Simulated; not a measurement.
# SrAl2: the cost of one run

Computed with an electronic-structure code (DFT PBE, scalar-relativistic, plane waves, PAW, unless a step's input says otherwise).

## 1. Starting point

Symmetry: P4_2/nmc, No. 137, tetragonal system. The conventional cell has a = 4.765 Å, b = 4.765 Å, c = 6.860 Å, α = 90.00°, β = 90.00°, γ = 90.00°. Sr (site symmetry -4m2) has 8 Al at 2.76 to 3.13 Å as nearest neighbours. Al (site symmetry 2mm) is surrounded by 4 Sr at 2.76 to 3.13 Å.

Structure file:

```xyz
6
Lattice="4.7650 0.0000 0.0000 0.0000 4.7650 0.0000 0.0000 0.0000 6.8598" Properties=species:S:1:pos:R:3 pbc="T T T"
Sr    0.0000    0.0000    0.0000
Sr    2.3825    2.3825    3.4299
Al    0.0000    2.3825    1.3925
Al    0.0000    2.3825    4.8224
Al    2.3825    0.0000    2.0374
Al    2.3825    0.0000    5.4672
```

This is candidate A: tetragonal zirconia type (P4_2/nmc, No. 137).

(A quick probe on a coarse mesh, which set the mesh and smearing, is not shown.)

## 3. A loose first relaxation (candidate A)

File input.yaml:

```yaml
crystal:
  lattice:
    - [4.7650105444, 0.0, 0.0]
    - [0.0, 4.7650105444, 0.0]
    - [0.0, 0.0, 6.8597813155]
  atoms:
    - { symbol: Sr, position: [0.0, 0.0, 0.0] }
    - { symbol: Sr, position: [0.5, 0.5, 0.5] }
    - { symbol: Al, position: [0.0, 0.5, 0.203] }
    - { symbol: Al, position: [0.0, 0.5, 0.703] }
    - { symbol: Al, position: [0.5, 0.0, 0.297] }
    - { symbol: Al, position: [0.5, 0.0, 0.797] }
basis:
  ecutwfc: 420
kpoints:
  mp_grid: { grid: [4, 4, 4] }
hamiltonian:
  xc: pbe
scf:
  occupations: { method: gaussian, width: 0.1 }
  lower_state_search: "off"
output:
  forces: true
  stress: true
  eigenvalues: true
relax:
  adjacent_minimum: "off"
  f_tol: 0.04
  max_steps: 70
  cell: { stress_tol: 0.4 }
```

Launch:

```bash
$ dft run input.yaml --threads 1 --pin off --max-ram 2560MiB --backend cpu --events-out ev --progress --plain --runs-dir out
```

**Question.** How long does this run take on 1 thread of Intel Xeon Platinum 8488C (Sapphire Rapids), shared host, and how much memory does it need?

About 88 s, with a peak of 0.42 GiB.
